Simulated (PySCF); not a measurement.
# C₃H₅B: core binding energies at several levels of theory, part 2 of 3

PySCF 2.14.0. Atoms count from 0. Earlier steps stand in the parts before.

**6. Core holes by ΔSCF: PBE, X2C**

What the job is given:

```
{"job": {"kind": "xps", "xc": "PBE"}, "charge": 0, "multiplicity": 1}
B      1.620299     0.334862    -0.250784
C      0.125452     0.297196    -0.054084
C     -1.086421     0.676856     0.263239
C     -0.997180    -0.769353     0.034175
H      2.126931     0.992867    -1.129078
H      2.317120    -0.348581     0.463023
H     -1.687931     1.475314     0.693519
H     -1.325096    -1.201649    -0.921886
H     -1.034874    -1.477123     0.878346
```

Level: delta-SCF UKS PBE, pcX-2 on the ionised atom, pcseg-1 elsewhere, spin-free X2C.

Standard output:

```text
ground state, core basis on atom 0 (B), 112 functions
  cycle   1  E = -141.85930081  |g| = 3.30e-01
  cycle   2  E = -141.81715211  |g| = 5.14e-01
  cycle   3  E = -141.88989350  |g| = 1.34e-01
  cycle   4  E = -141.89370223  |g| = 5.54e-02
  cycle   5  E = -141.89446878  |g| = 2.01e-02
  cycle   6  E = -141.89460814  |g| = 3.60e-03
  cycle   7  E = -141.89461074  |g| = 1.72e-03
  cycle   8  E = -141.89461029  |g| = 1.33e-04
  E(ground) = -141.89497251 Eh
hole in B 1s of atom 0
  cycle   1  E = -134.29612562  |g| = 1.16e+00
  cycle   2  E = -132.42288763  |g| = 2.04e+00
  cycle   3  E = -134.45499397  |g| = 6.11e-01
  cycle   4  E = -134.49700264  |g| = 5.81e-01
  cycle   5  E = -134.72315208  |g| = 7.03e-02
  cycle   6  E = -134.72127572  |g| = 9.58e-02
  cycle   7  E = -134.72643659  |g| = 1.85e-02
  cycle   8  E = -134.72679089  |g| = 1.00e-02
  cycle   9  E = -134.72686582  |g| = 1.02e-02
  cycle  10  E = -134.72696128  |g| = 1.31e-03
  cycle  11  E = -134.72696256  |g| = 8.59e-04
  cycle  12  E = -134.72696317  |g| = 1.07e-04
  E(ion) = -134.72731173 Eh   <S^2> = 0.9700   hole on atom = 1.000   binding energy = 195.042 eV
ground state, core basis on atom 1 (C), 112 functions
  cycle   1  E = -141.90409015  |g| = 7.47e-02
  cycle   2  E = -141.90352134  |g| = 5.16e-02
  cycle   3  E = -141.90279583  |g| = 7.30e-02
  cycle   4  E = -141.90416854  |g| = 1.43e-02
  cycle   5  E = -141.90422694  |g| = 1.17e-03
  cycle   6  E = -141.90422705  |g| = 2.80e-04
  E(ground) = -141.90450925 Eh
hole in C 1s of atom 1
  cycle   1  E = -130.68094779  |g| = 1.53e+00
  cycle   2  E = -129.29018165  |g| = 2.26e+00
  cycle   3  E = -131.08194084  |g| = 5.96e-01
  cycle   4  E = -131.14631964  |g| = 4.32e-01
  cycle   5  E = -131.24359779  |g| = 1.17e-01
  cycle   6  E = -131.25105036  |g| = 3.24e-02
  cycle   7  E = -131.25154401  |g| = 1.20e-02
  cycle   8  E = -131.25162419  |g| = 1.86e-03
  cycle   9  E = -131.25163061  |g| = 9.46e-04
  cycle  10  E = -131.25163192  |g| = 3.55e-04
  E(ion) = -131.25186323 Eh   <S^2> = 0.7779   hole on atom = 1.000   binding energy = 289.873 eV
ground state, core basis on atom 2 (C), 112 functions
  cycle   1  E = -141.90403300  |g| = 7.67e-02
  cycle   2  E = -141.90267059  |g| = 7.57e-02
  cycle   3  E = -141.90255903  |g| = 7.74e-02
  cycle   4  E = -141.90420427  |g| = 5.64e-03
  cycle   5  E = -141.90421520  |g| = 1.15e-03
  cycle   6  E = -141.90421569  |g| = 2.57e-04
  E(ground) = -141.90429103 Eh
hole in C 1s of atom 2
  cycle   1  E = -130.66784096  |g| = 1.53e+00
  cycle   2  E = -128.96176899  |g| = 2.32e+00
  cycle   3  E = -131.09742834  |g| = 4.89e-01
  cycle   4  E = -131.18617177  |g| = 2.85e-01
  cycle   5  E = -131.23924744  |g| = 8.41e-02
  cycle   6  E = -131.24194599  |g| = 4.29e-02
  cycle   7  E = -131.24280969  |g| = 1.11e-02
  cycle   8  E = -131.24288154  |g| = 4.34e-03
  cycle   9  E = -131.24289234  |g| = 7.23e-04
  cycle  10  E = -131.24289411  |g| = 3.70e-04
  E(ion) = -131.24298987 Eh   <S^2> = 0.7744   hole on atom = 1.000   binding energy = 290.109 eV
ground state, core basis on atom 3 (C), 112 functions
  cycle   1  E = -141.90281155  |g| = 7.34e-02
  cycle   2  E = -141.90256495  |g| = 3.62e-02
  cycle   3  E = -141.90220494  |g| = 5.17e-02
  cycle   4  E = -141.90285088  |g| = 1.24e-02
  cycle   5  E = -141.90289437  |g| = 9.16e-04
  cycle   6  E = -141.90289422  |g| = 1.56e-04
  E(ground) = -141.90314585 Eh
hole in C 1s of atom 3
  cycle   1  E = -130.66808515  |g| = 1.52e+00
  cycle   2  E = -129.46571052  |g| = 2.17e+00
  cycle   3  E = -131.16411178  |g| = 3.85e-01
  cycle   4  E = -131.19631134  |g| = 2.54e-01
  cycle   5  E = -131.22191280  |g| = 1.47e-01
  cycle   6  E = -131.23313979  |g| = 2.15e-02
  cycle   7  E = -131.23340030  |g| = 6.33e-03
  cycle   8  E = -131.23342281  |g| = 1.70e-03
  cycle   9  E = -131.23342435  |g| = 2.45e-04
  E(ion) = -131.23365882 Eh   <S^2> = 0.7625   hole on atom = 1.000   binding energy = 290.332 eV
```

It took 6 s on 1 thread of Arm Neoverse V2, shared host; peak memory 0.42 GiB.

The holes in one table. −ε is the ground-state orbital energy:

| hole | stands for | environment | ΔSCF (eV) | −ε (eV) | ⟨S²⟩ |
| --- | --- | --- | --- | --- | --- |
| B1s on B0 | B0 | boron bonded to C, 2 H | 195.04 (doubtful) | 177.4 | 0.970 |
| C1s on C1 | C1 | fully substituted alkene carbon | 289.87 | 269.5 | 0.778 |
| C1s on C2 | C2 | alkene CH | 290.11 | 269.9 | 0.774 |
| C1s on C3 | C3 | three-membered-ring carbon | 290.33 | 269.8 | 0.763 |

Doubtful: the ion did not converge, its hole moved, or its ⟨S²⟩ is well above 0.75.

**7. X-ray photoelectron lines: HF, X2C**

Settings changed since step 6:

```diff
@@ -1,2 +1,2 @@
-{"job": {"kind": "xps", "xc": "PBE"}, "charge": 0, "multiplicity": 1}
+{"job": {"kind": "xps", "xc": "HF"}, "charge": 0, "multiplicity": 1}
 B      1.620299     0.334862    -0.250784
```

Method: delta-SCF UKS HF, pcX-2 on the ionised atom, pcseg-1 elsewhere, spin-free X2C.

Standard output:

```text
ground state, core basis on atom 0 (B), 112 functions
  cycle   1  E = -141.05677952  |g| = 3.42e-01
  cycle   2  E = -141.10367799  |g| = 1.15e-01
  cycle   3  E = -141.10788461  |g| = 4.98e-02
  cycle   4  E = -141.10873412  |g| = 1.02e-02
  cycle   5  E = -141.10877293  |g| = 3.23e-03
  cycle   6  E = -141.10877965  |g| = 1.37e-03
  cycle   7  E = -141.10878120  |g| = 4.53e-04
  E(ground) = -141.10878120 Eh
hole in B 1s of atom 0
  cycle   1  E = -133.48969572  |g| = 1.14e+00
  cycle   2  E = -133.68073953  |g| = 6.48e-01
  cycle   3  E = -133.87091377  |g| = 2.03e-01
  cycle   4  E = -133.89351699  |g| = 3.99e-02
  cycle   5  E = -133.89520354  |g| = 1.88e-02
  cycle   6  E = -133.89646041  |g| = 1.53e-02
  cycle   7  E = -133.89750914  |g| = 1.53e-02
  cycle   8  E = -133.89808854  |g| = 1.56e-02
  cycle   9  E = -133.89538138  |g| = 1.37e-02
  cycle  10  E = -133.89266178  |g| = 1.75e-02
[... 30 cycles left out ...]
  cycle  41  E = -133.89203589  |g| = 8.82e-03
  cycle  42  E = -133.89239676  |g| = 5.45e-03
  cycle  43  E = -133.89235425  |g| = 5.61e-03
  cycle  44  E = -133.89235665  |g| = 5.63e-03
  cycle  45  E = -133.89233946  |g| = 5.54e-03
  cycle  46  E = -133.89246624  |g| = 3.20e-03
  cycle  47  E = -133.89249638  |g| = 2.95e-03
  cycle  48  E = -133.89243522  |g| = 3.47e-03
  cycle  49  E = -133.89251352  |g| = 3.14e-03
  cycle  50  E = -133.89280805  |g| = 4.44e-03
hole again with damping 0.5
  cycle   1  E = -133.48969572  |g| = 1.14e+00
  cycle   2  E = -133.68073953  |g| = 6.48e-01
  cycle   3  E = -133.88980460  |g| = 8.24e-02
  cycle   4  E = -133.89290829  |g| = 4.31e-02
  cycle   5  E = -133.89401828  |g| = 2.94e-02
  cycle   6  E = -133.89531299  |g| = 1.80e-02
  cycle   7  E = -133.89636091  |g| = 1.54e-02
  cycle   8  E = -133.89755227  |g| = 1.50e-02
  cycle   9  E = -133.89785802  |g| = 1.53e-02
  cycle  10  E = -133.89564469  |g| = 1.37e-02
[... 60 cycles left out ...]
  cycle  71  E = -133.89287335  |g| = 4.53e-03
  cycle  72  E = -133.89250286  |g| = 3.72e-03
  cycle  73  E = -133.89251420  |g| = 4.01e-03
  cycle  74  E = -133.89252070  |g| = 3.93e-03
  cycle  75  E = -133.89251836  |g| = 4.06e-03
  cycle  76  E = -133.89252652  |g| = 3.55e-03
  cycle  77  E = -133.89243480  |g| = 4.64e-03
  cycle  78  E = -133.89246568  |g| = 4.73e-03
  cycle  79  E = -133.89244832  |g| = 4.79e-03
  cycle  80  E = -133.89242533  |g| = 5.52e-03
hole again, all orbitals by overlap
  cycle   1  E = -133.48969572  |g| = 1.14e+00
  cycle   2  E = -133.68073953  |g| = 6.48e-01
  cycle   3  E = -133.88980460  |g| = 8.24e-02
  cycle   4  E = -133.89290829  |g| = 4.31e-02
  cycle   5  E = -133.89401828  |g| = 2.94e-02
  cycle   6  E = -133.89531299  |g| = 1.80e-02
  cycle   7  E = -133.89636091  |g| = 1.54e-02
  cycle   8  E = -133.89755227  |g| = 1.50e-02
  cycle   9  E = -133.89785802  |g| = 1.53e-02
  cycle  10  E = -133.89564469  |g| = 1.37e-02
[... 60 cycles left out ...]
  cycle  71  E = -133.89287335  |g| = 4.53e-03
  cycle  72  E = -133.89250286  |g| = 3.72e-03
  cycle  73  E = -133.89251420  |g| = 4.01e-03
  cycle  74  E = -133.89252070  |g| = 3.93e-03
  cycle  75  E = -133.89251836  |g| = 4.06e-03
  cycle  76  E = -133.89252652  |g| = 3.55e-03
  cycle  77  E = -133.89243480  |g| = 4.64e-03
  cycle  78  E = -133.89246568  |g| = 4.73e-03
  cycle  79  E = -133.89244832  |g| = 4.79e-03
  cycle  80  E = -133.89242533  |g| = 5.52e-03
  E(ion) = -133.89242533 Eh   <S^2> = 1.0322   hole on atom = 1.000   binding energy = 196.367 eV
ground state, core basis on atom 1 (C), 112 functions
  cycle   1  E = -141.12163860  |g| = 3.08e-02
  cycle   2  E = -141.12176485  |g| = 5.67e-03
  cycle   3  E = -141.12177388  |g| = 3.05e-03
  cycle   4  E = -141.12177627  |g| = 5.63e-04
  cycle   5  E = -141.12177646  |g| = 2.39e-04
  E(ground) = -141.12177646 Eh
hole in C 1s of atom 1
  cycle   1  E = -129.88486880  |g| = 1.50e+00
  cycle   2  E = -130.13876156  |g| = 9.61e-01
  cycle   3  E = -130.44655191  |g| = 1.57e-01
  cycle   4  E = -130.45795705  |g| = 4.37e-02
  cycle   5  E = -130.45950674  |g| = 2.34e-02
  cycle   6  E = -130.46104169  |g| = 1.81e-02
  cycle   7  E = -130.46293464  |g| = 1.44e-02
  cycle   8  E = -130.46443700  |g| = 1.07e-02
  cycle   9  E = -130.46554472  |g| = 6.47e-03
  cycle  10  E = -130.46582867  |g| = 2.63e-03
  cycle  11  E = -130.46586735  |g| = 1.10e-03
  cycle  12  E = -130.46587120  |g| = 5.53e-04
  cycle  13  E = -130.46587216  |g| = 2.04e-04
  E(ion) = -130.46587216 Eh   <S^2> = 1.0490   hole on atom = 1.000   binding energy = 289.962 eV
ground state, core basis on atom 2 (C), 112 functions
  cycle   1  E = -141.12115660  |g| = 2.81e-02
  cycle   2  E = -141.12124132  |g| = 8.01e-03
  cycle   3  E = -141.12125386  |g| = 4.44e-03
  cycle   4  E = -141.12125855  |g| = 3.61e-04
  E(ground) = -141.12125855 Eh
hole in C 1s of atom 2
  cycle   1  E = -129.86205914  |g| = 1.50e+00
  cycle   2  E = -130.14033278  |g| = 9.36e-01
  cycle   3  E = -130.42984554  |g| = 1.43e-01
  cycle   4  E = -130.44022313  |g| = 4.40e-02
  cycle   5  E = -130.44181838  |g| = 2.37e-02
  cycle   6  E = -130.44329766  |g| = 1.60e-02
  cycle   7  E = -130.44446818  |g| = 1.16e-02
  cycle   8  E = -130.44513845  |g| = 8.68e-03
  cycle   9  E = -130.44571555  |g| = 5.09e-03
  cycle  10  E = -130.44595747  |g| = 1.81e-03
  cycle  11  E = -130.44597279  |g| = 8.39e-04
  cycle  12  E = -130.44597543  |g| = 5.05e-04
  cycle  13  E = -130.44597614  |g| = 3.47e-04
  E(ion) = -130.44597614 Eh   <S^2> = 0.9502   hole on atom = 1.000   binding energy = 290.489 eV
ground state, core basis on atom 3 (C), 112 functions
  cycle   1  E = -141.11952377  |g| = 2.66e-02
  cycle   2  E = -141.11959870  |g| = 5.44e-03
  cycle   3  E = -141.11960550  |g| = 2.87e-03
  cycle   4  E = -141.11960750  |g| = 4.19e-04
  E(ground) = -141.11960750 Eh
hole in C 1s of atom 3
  cycle   1  E = -129.86448932  |g| = 1.49e+00
  cycle   2  E = -130.18269267  |g| = 8.51e-01
  cycle   3  E = -130.42217552  |g| = 1.20e-01
  cycle   4  E = -130.42884321  |g| = 2.82e-02
  cycle   5  E = -130.42961704  |g| = 1.77e-02
  cycle   6  E = -130.43013444  |g| = 1.08e-02
  cycle   7  E = -130.43044391  |g| = 4.99e-03
  cycle   8  E = -130.43051141  |g| = 2.04e-03
  cycle   9  E = -130.43052279  |g| = 7.75e-04
  cycle  10  E = -130.43052479  |g| = 4.66e-04
  E(ion) = -130.43052479 Eh   <S^2> = 0.7990   hole on atom = 1.000   binding energy = 290.865 eV
```

Run time: 14 s. Hardware: 1 thread of Arm Neoverse V2, shared host; peak memory 0.42 GiB.

Why it failed: The run did not converge. Numbers from the part that failed are no properties of the molecule.

**8. X-ray photoelectron lines: SCAN, X2C**

Settings changed since step 7:

```diff
@@ -1,2 +1,2 @@
-{"job": {"kind": "xps", "xc": "HF"}, "charge": 0, "multiplicity": 1}
+{"job": {"kind": "xps", "basis": "pcX-1"}, "charge": 0, "multiplicity": 1}
 B      1.620299     0.334862    -0.250784
```

Level: delta-SCF UKS SCAN, pcX-1 on the ionised atom, pcseg-1 elsewhere, spin-free X2C.

Standard output:

```text
ground state, core basis on atom 0 (B), 91 functions
  cycle   1  E = -141.96696849  |g| = 3.14e-01
  cycle   2  E = -141.94495820  |g| = 4.24e-01
  cycle   3  E = -141.99572898  |g| = 8.91e-02
  cycle   4  E = -141.99730463  |g| = 4.38e-02
  cycle   5  E = -141.99779607  |g| = 1.42e-02
  cycle   6  E = -141.99786265  |g| = 3.15e-03
  cycle   7  E = -141.99786446  |g| = 1.42e-03
  cycle   8  E = -141.99786443  |g| = 2.55e-04
  E(ground) = -142.00489497 Eh
hole in B 1s of atom 0
  cycle   1  E = -134.38084588  |g| = 1.15e+00
  cycle   2  E = -132.86262375  |g| = 1.84e+00
  cycle   3  E = -134.54861024  |g| = 5.76e-01
  cycle   4  E = -134.66035991  |g| = 4.54e-01
  cycle   5  E = -134.79706772  |g| = 7.22e-02
  cycle   6  E = -134.79842490  |g| = 7.56e-02
  cycle   7  E = -134.80213458  |g| = 3.51e-02
  cycle   8  E = -134.80368428  |g| = 2.81e-02
  cycle   9  E = -134.80465101  |g| = 2.04e-02
  cycle  10  E = -134.80499042  |g| = 6.75e-03
  cycle  11  E = -134.80501785  |g| = 3.06e-03
  cycle  12  E = -134.80503627  |g| = 1.23e-03
  cycle  13  E = -134.80503954  |g| = 4.57e-04
  E(ion) = -134.81222770 Eh   <S^2> = 1.2005   hole on atom = 1.000   binding energy = 195.722 eV
ground state, core basis on atom 1 (C), 91 functions
  cycle   1  E = -142.00003984  |g| = 3.30e-02
  cycle   2  E = -141.99935079  |g| = 5.99e-02
  cycle   3  E = -142.00021095  |g| = 1.21e-02
  cycle   4  E = -142.00024524  |g| = 6.07e-03
  cycle   5  E = -142.00025659  |g| = 7.82e-04
  cycle   6  E = -142.00025680  |g| = 1.64e-04
  E(ground) = -142.00650697 Eh
hole in C 1s of atom 1
  cycle   1  E = -130.74710208  |g| = 1.51e+00
  cycle   2  E = -129.76966725  |g| = 1.98e+00
  cycle   3  E = -131.16131589  |g| = 5.82e-01
  cycle   4  E = -131.25608920  |g| = 3.42e-01
  cycle   5  E = -131.31843652  |g| = 8.93e-02
  cycle   6  E = -131.32285755  |g| = 2.51e-02
  cycle   7  E = -131.32324388  |g| = 1.04e-02
  cycle   8  E = -131.32340373  |g| = 5.26e-03
  cycle   9  E = -131.32349713  |g| = 3.92e-03
  cycle  10  E = -131.32354653  |g| = 2.23e-03
  cycle  11  E = -131.32355738  |g| = 7.79e-04
  cycle  12  E = -131.32355954  |g| = 2.79e-04
  E(ion) = -131.32835544 Eh   <S^2> = 0.8302   hole on atom = 1.000   binding energy = 290.567 eV
ground state, core basis on atom 2 (C), 91 functions
  cycle   1  E = -142.00003498  |g| = 5.74e-02
  cycle   2  E = -141.99600680  |g| = 1.34e-01
  cycle   3  E = -142.00078645  |g| = 9.67e-03
  cycle   4  E = -142.00081168  |g| = 5.42e-03
  cycle   5  E = -142.00082075  |g| = 1.29e-03
  cycle   6  E = -142.00082064  |g| = 3.06e-04
  E(ground) = -142.00647854 Eh
hole in C 1s of atom 2
  cycle   1  E = -130.73140425  |g| = 1.51e+00
  cycle   2  E = -129.56801754  |g| = 2.02e+00
  cycle   3  E = -131.18367203  |g| = 4.77e-01
  cycle   4  E = -131.28433865  |g| = 2.14e-01
  cycle   5  E = -131.30969022  |g| = 6.13e-02
  cycle   6  E = -131.31160369  |g| = 2.73e-02
  cycle   7  E = -131.31201371  |g| = 5.48e-03
  cycle   8  E = -131.31206061  |g| = 3.34e-03
  cycle   9  E = -131.31207921  |g| = 2.98e-03
  cycle  10  E = -131.31209173  |g| = 1.04e-03
  cycle  11  E = -131.31209459  |g| = 3.69e-04
  E(ion) = -131.31681946 Eh   <S^2> = 0.8012   hole on atom = 1.000   binding energy = 290.880 eV
ground state, core basis on atom 3 (C), 91 functions
  cycle   1  E = -141.99978302  |g| = 4.50e-02
  cycle   2  E = -141.99841915  |g| = 8.24e-02
  cycle   3  E = -142.00018177  |g| = 1.51e-02
  cycle   4  E = -142.00023226  |g| = 6.95e-03
  cycle   5  E = -142.00024704  |g| = 9.80e-04
  cycle   6  E = -142.00024715  |g| = 3.30e-04
  E(ground) = -142.00542263 Eh
hole in C 1s of atom 3
  cycle   1  E = -130.73375335  |g| = 1.51e+00
  cycle   2  E = -129.94235334  |g| = 1.89e+00
  cycle   3  E = -131.23820644  |g| = 3.82e-01
  cycle   4  E = -131.27735439  |g| = 2.10e-01
  cycle   5  E = -131.29580400  |g| = 1.16e-01
  cycle   6  E = -131.30297080  |g| = 2.15e-02
  cycle   7  E = -131.30324741  |g| = 6.39e-03
  cycle   8  E = -131.30328215  |g| = 2.90e-03
  cycle   9  E = -131.30329341  |g| = 1.22e-03
  cycle  10  E = -131.30329691  |g| = 4.35e-04
  E(ion) = -131.30733368 Eh   <S^2> = 0.7743   hole on atom = 1.000   binding energy = 291.110 eV
```

Run time: 8.1 s. Hardware: 1 thread of Arm Neoverse V2, shared host; peak memory 0.42 GiB.

The holes in one table. −ε is the ground-state orbital energy:

| hole | stands for | environment | ΔSCF (eV) | −ε (eV) | ⟨S²⟩ |
| --- | --- | --- | --- | --- | --- |
| B1s on B0 | B0 | boron bonded to C, 2 H | 195.72 (doubtful) | 180.3 | 1.200 |
| C1s on C1 | C1 | fully substituted alkene carbon | 290.57 | 273.8 | 0.830 |
| C1s on C2 | C2 | alkene CH | 290.88 | 274.3 | 0.801 |
| C1s on C3 | C3 | three-membered-ring carbon | 291.11 | 274.2 | 0.774 |

Doubtful: the ion did not converge, its hole moved, or its ⟨S²⟩ is well above 0.75.

**9. Core holes by ΔSCF: SCAN, X2C**

Settings changed since step 8:

```diff
@@ -1,2 +1,2 @@
-{"job": {"kind": "xps", "basis": "pcX-1"}, "charge": 0, "multiplicity": 1}
+{"job": {"kind": "xps", "basis": "def2-TZVP"}, "charge": 0, "multiplicity": 1}
 B      1.620299     0.334862    -0.250784
```

With the program's defaults for keys left out, this is: delta-SCF UKS SCAN, def2-TZVP on the ionised atom, pcseg-1 elsewhere, spin-free X2C.

Standard output:

```text
ground state, core basis on atom 0 (B), 98 functions
  cycle   1  E = -141.97818316  |g| = 3.17e-01
  cycle   2  E = -141.95531220  |g| = 4.29e-01
  cycle   3  E = -142.00726146  |g| = 9.54e-02
  cycle   4  E = -142.00908454  |g| = 4.63e-02
  cycle   5  E = -142.00963819  |g| = 1.49e-02
  cycle   6  E = -142.00971278  |g| = 3.13e-03
  cycle   7  E = -142.00971402  |g| = 1.50e-03
  cycle   8  E = -142.00971477  |g| = 2.70e-04
  E(ground) = -142.01670527 Eh
hole in B 1s of atom 0
  cycle   1  E = -134.38880609  |g| = 1.13e+00
  cycle   2  E = -132.94019781  |g| = 1.69e+00
  cycle   3  E = -134.48954108  |g| = 6.37e-01
  cycle   4  E = -134.71987449  |g| = 3.50e-01
  cycle   5  E = -134.78729692  |g| = 1.26e-01
  cycle   6  E = -134.79601213  |g| = 5.58e-02
  cycle   7  E = -134.79868734  |g| = 2.77e-02
  cycle   8  E = -134.80013151  |g| = 3.19e-02
  cycle   9  E = -134.80105741  |g| = 2.45e-02
  cycle  10  E = -134.80172475  |g| = 1.61e-02
  cycle  11  E = -134.80190142  |g| = 3.82e-03
  cycle  12  E = -134.80192793  |g| = 2.07e-03
  cycle  13  E = -134.80193295  |g| = 1.16e-03
  cycle  14  E = -134.80193522  |g| = 6.00e-04
  cycle  15  E = -134.80193569  |g| = 4.81e-04
  E(ion) = -134.80958516 Eh   <S^2> = 1.1976   hole on atom = 1.000   binding energy = 196.116 eV
ground state, core basis on atom 1 (C), 98 functions
  cycle   1  E = -142.02061513  |g| = 1.97e-02
  cycle   2  E = -142.02023389  |g| = 4.07e-02
  cycle   3  E = -142.02070763  |g| = 6.38e-03
  cycle   4  E = -142.02071628  |g| = 2.51e-03
  cycle   5  E = -142.02071897  |g| = 6.49e-04
  cycle   6  E = -142.02071858  |g| = 1.22e-04
  E(ground) = -142.02764035 Eh
hole in C 1s of atom 1
  cycle   1  E = -130.76680425  |g| = 1.48e+00
  cycle   2  E = -129.81723300  |g| = 1.83e+00
  cycle   3  E = -131.11150099  |g| = 6.62e-01
  cycle   4  E = -131.26989277  |g| = 3.17e-01
  cycle   5  E = -131.32379311  |g| = 9.55e-02
  cycle   6  E = -131.32898079  |g| = 2.81e-02
  cycle   7  E = -131.32944897  |g| = 1.06e-02
  cycle   8  E = -131.32963761  |g| = 5.85e-03
  cycle   9  E = -131.32975187  |g| = 4.83e-03
  cycle  10  E = -131.32982185  |g| = 2.83e-03
  cycle  11  E = -131.32983752  |g| = 1.02e-03
  cycle  12  E = -131.32984067  |g| = 3.82e-04
  E(ion) = -131.33469739 Eh   <S^2> = 0.8313   hole on atom = 1.000   binding energy = 290.970 eV
ground state, core basis on atom 2 (C), 98 functions
  cycle   1  E = -142.02067434  |g| = 3.11e-02
  cycle   2  E = -142.01947976  |g| = 7.33e-02
  cycle   3  E = -142.02091605  |g| = 6.03e-03
  cycle   4  E = -142.02092543  |g| = 3.00e-03
  cycle   5  E = -142.02092853  |g| = 7.02e-04
  cycle   6  E = -142.02092835  |g| = 2.22e-04
  E(ground) = -142.02721329 Eh
hole in C 1s of atom 2
  cycle   1  E = -130.75113428  |g| = 1.47e+00
  cycle   2  E = -129.59544358  |g| = 1.89e+00
  cycle   3  E = -131.13500192  |g| = 5.60e-01
  cycle   4  E = -131.29062765  |g| = 2.14e-01
  cycle   5  E = -131.31120421  |g| = 1.11e-01
  cycle   6  E = -131.31805365  |g| = 2.64e-02
  cycle   7  E = -131.31842054  |g| = 6.11e-03
  cycle   8  E = -131.31848373  |g| = 3.55e-03
  cycle   9  E = -131.31850456  |g| = 3.48e-03
  cycle  10  E = -131.31852045  |g| = 1.38e-03
  cycle  11  E = -131.31852425  |g| = 4.20e-04
  E(ion) = -131.32336250 Eh   <S^2> = 0.8003   hole on atom = 1.000   binding energy = 291.267 eV
ground state, core basis on atom 3 (C), 98 functions
  cycle   1  E = -142.01991318  |g| = 2.52e-02
  cycle   2  E = -142.01936053  |g| = 5.06e-02
  cycle   3  E = -142.02005958  |g| = 8.40e-03
  cycle   4  E = -142.02007613  |g| = 3.52e-03
  cycle   5  E = -142.02007989  |g| = 7.01e-04
  cycle   6  E = -142.02007959  |g| = 2.46e-04
  E(ground) = -142.02575023 Eh
hole in C 1s of atom 3
  cycle   1  E = -130.75282186  |g| = 1.47e+00
  cycle   2  E = -129.98812660  |g| = 1.75e+00
  cycle   3  E = -131.21765739  |g| = 4.37e-01
  cycle   4  E = -131.28134068  |g| = 2.16e-01
  cycle   5  E = -131.30213801  |g| = 1.14e-01
  cycle   6  E = -131.30898696  |g| = 2.33e-02
  cycle   7  E = -131.30931502  |g| = 6.64e-03
  cycle   8  E = -131.30935216  |g| = 3.11e-03
  cycle   9  E = -131.30936758  |g| = 1.19e-03
  cycle  10  E = -131.30937075  |g| = 5.28e-04
  cycle  11  E = -131.30937140  |g| = 3.43e-04
  E(ion) = -131.31340510 Eh   <S^2> = 0.7736   hole on atom = 1.000   binding energy = 291.498 eV
```

It took 9.8 s on 1 thread of Arm Neoverse V2, shared host; peak memory 0.42 GiB.

Binding energies by hole, beside the orbital energy of the ground state; the difference holds orbital relaxation and, for a density functional, its self-interaction error:

| hole | stands for | environment | ΔSCF (eV) | −ε (eV) | ⟨S²⟩ |
| --- | --- | --- | --- | --- | --- |
| B1s on B0 | B0 | boron bonded to C, 2 H | 196.12 (doubtful) | 180.4 | 1.198 |
| C1s on C1 | C1 | fully substituted alkene carbon | 290.97 | 273.8 | 0.831 |
| C1s on C2 | C2 | alkene CH | 291.27 | 274.3 | 0.800 |
| C1s on C3 | C3 | three-membered-ring carbon | 291.50 | 274.2 | 0.774 |

Doubtful: the ion did not converge, its hole moved, or its ⟨S²⟩ is well above 0.75.

(Continued in part 3 of 3.)
